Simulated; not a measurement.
# Ionising neptunium step by step, Np⁷²⁺ to Np⁹²⁺

One table from this session's results is given with a row withheld; the runs are named, their logs left out.

Method: scalar-relativistic Kohn-Sham, exchange-only LDA, spin-polarised, spherical densities, point nucleus; open shells are filled with parallel spins first. Code: a radial shooting solver on a logarithmic mesh, Libxc functionals.

**The atom as given**

```
element             : neptunium (Z = 93)
charges             : 72 to 92
first configuration : [Ar] 3d3
last configuration  : 1s1
```

Outer shells as boxes (Hund's rule):

Np⁷²⁺
```
[Ar] core
3d [↑ ][↑ ][↑ ][  ][  ]
```

Np⁹²⁺
```
1s [↑ ]
```

The first run:

Settings of this run:

```text
Z 93
configuration [Ar] 3d3
relativity scalar-relativistic
functional lda,
spin polarised
nucleus point
c 137.035999084
```

Among the steps run: Np⁷²⁺, [Ar] 3d3.

One of the session's tables, all rows but one given; the rest of the session is left out.

It belongs to the step «Np⁷²⁺, [Ar] 3d3». From the orbitals of this run (lengths in bohr):

```
  level      <r>  outermost maximum (interpolated)  90 % within  nodes
  2p up  0.05232                            0.0406       0.0855      0
2p down  0.05228                            0.0406       0.0854      0
  3s up   0.1390                             0.131        0.203      2
3s down        ?                                 ?            ?      ?
  3p up   0.1413                             0.133        0.210      1
3p down   0.1414                             0.133        0.210      1
  3d up   0.1265                             0.107        0.193      0
3d down   0.1267                             0.107        0.193      0
```

Q: Estimate the row for 3s down from the others.

The run gave: <r>: 0.1391; outermost maximum (interpolated): 0.131; 90 % within: 0.203; nodes: 2. In the column «<r>» it lies between 3s up (0.1390) and 3p up (0.1413).

Caveats from the session: Open shells are spherical and high-spin; term and fine-structure splittings are not resolved.

Run times: 21 timed runs behind this took 0.02 to 0.14 s of wall time each (median 0.1 s), on one thread (processor not recorded).
